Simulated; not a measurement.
**The series with 86 electrons, Rn to Hs²²⁺**

One table from this session's results is given with a row withheld; the runs are named, their logs left out.

Program: a radial shooting solver on a logarithmic mesh, Libxc functionals. Level of theory: Dirac Kohn-Sham, BLYP, spin-unpolarised, spherical densities, finite nucleus. These are calculated values, not measurements, unless marked.

## Starting point

| Quantity | Value |
| --- | --- |
| electrons | 86 |
| ions | Rn, Fr⁺, Ra²⁺, Ac³⁺, Th⁴⁺, Pa⁵⁺, U⁶⁺, Np⁷⁺, Pu⁸⁺, Am⁹⁺, Cm¹⁰⁺, Bk¹¹⁺, Cf¹²⁺, Es¹³⁺, Fm¹⁴⁺, Md¹⁵⁺, No¹⁶⁺, Lr¹⁷⁺, Rf¹⁸⁺, Db¹⁹⁺, Sg²⁰⁺, Bh²¹⁺, Hs²²⁺ |
| configuration | [Rn] |

Outer shells as boxes (Hund's rule):

[Rn]
```
[Xe] core
4f [↑↓][↑↓][↑↓][↑↓][↑↓][↑↓][↑↓]
5d [↑↓][↑↓][↑↓][↑↓][↑↓]
6s [↑↓]
6p [↑↓][↑↓][↑↓]
```

The first run:

Settings of this run:

```text
Z 86
configuration [Rn]
relativity Dirac
functional b88,lyp
spin unpolarised
j_filling energy
nucleus finite rms 5.6915 fm
c 137.035999084
```

Steps of the session up to this table: Rn.

One of the session's tables, all rows but one given; the rest of the session is left out.

It belongs to the step «Rn». From the orbitals of this run (lengths in bohr):

```
level     <r>  outermost maximum (interpolated)  90 % within  nodes
5s1/2  0.7696                             0.721         1.09      4
5p1/2  0.8113                             0.749         1.16      3
5p3/2  0.8957                             0.823         1.28      3
5d3/2       ?                                 ?            ?      ?
5d5/2   1.094                             0.948         1.62      2
6s1/2   1.867                              1.65         2.70      5
6p1/2   2.237                              1.88         3.32      4
6p3/2   2.611                              2.14         3.93      4
```

Estimate the missing values for 5d3/2.

As computed: <r>: 1.058; outermost maximum (interpolated): 0.921; 90 % within: 1.57; nodes: 2. In the column «<r>» it lies between 5p3/2 (0.8957) and 5d5/2 (1.094).

Cost: 23 timed runs behind this took 0.23 to 0.25 s of wall time each (median 0.24 s), on one thread (processor not recorded).
